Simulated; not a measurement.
**HfBeS3: from a guess to a relaxed structure**

Computed with an electronic-structure code (DFT PBE, scalar-relativistic, plane waves, PAW, unless a step's input says otherwise).

### 1 The starting structure

Symmetry: Pm-3m, No. 221, cubic system. The conventional cell has a = 4.453 Å, b = 4.453 Å, c = 4.453 Å, α = 90.00°, β = 90.00°, γ = 90.00°. Hf (site symmetry m-3m) is surrounded by 12 S at 3.15 Å. Around Be (site symmetry m-3m) lie 6 S at 2.23 Å. S (site symmetry 4/mmm) is surrounded by 2 Be at 2.23 Å and 4 Hf at 3.15 Å.

As a file:

```cif
data_structure
_symmetry_space_group_name_H-M 'P 1'
_symmetry_Int_Tables_number 1
_cell_length_a 4.4530
_cell_length_b 4.4530
_cell_length_c 4.4530
_cell_angle_alpha 90.000
_cell_angle_beta 90.000
_cell_angle_gamma 90.000
_cell_volume 88.30
loop_
_atom_site_label
_atom_site_type_symbol
_atom_site_fract_x
_atom_site_fract_y
_atom_site_fract_z
_atom_site_occupancy
Hf1 Hf 0.00000 0.00000 0.00000 1
Be1 Be 0.50000 0.50000 0.50000 1
S1 S 0.00000 0.50000 0.50000 1
S2 S 0.50000 0.50000 0.00000 1
S3 S 0.50000 0.00000 0.50000 1
```

The cell is invented: species swapped into a database cell of SmRh3C (Pm-3m, No. 221), with Hf on the Sm sites, S on the Rh sites and Be on the C sites. The dimensions are guesses.

### 2 A first look at the guess

File input.yaml:

```yaml
crystal:
  lattice:
    - [4.45295898, 0.0, 0.0]
    - [0.0, 4.45295898, 0.0]
    - [0.0, 0.0, 4.45295898]
  atoms:
    - { symbol: Hf, position: [0.0, 0.0, 0.0] }
    - { symbol: Be, position: [0.5, 0.5, 0.5] }
    - { symbol: S, position: [0.0, 0.5, 0.5] }
    - { symbol: S, position: [0.5, 0.5, 0.0] }
    - { symbol: S, position: [0.5, 0.0, 0.5] }
basis:
  ecutwfc: 420
kpoints:
  mp_grid: { grid: [4, 4, 4] }
hamiltonian:
  xc: pbe
scf:
  occupations: { method: gaussian, width: 0.1 }
  lower_state_search: "off"
output:
  forces: true
  stress: true
  eigenvalues: true
```

Run with:

```
$ dft run input.yaml --threads 1 --pin off --max-ram 2048MiB --backend cpu --events-out ev --progress --plain --runs-dir out
```

**Question.** How long does this run take on 1 thread of Arm Neoverse V1, shared host, and how much memory does it need?

About 2.5 s, with a peak of 0.33 GiB.
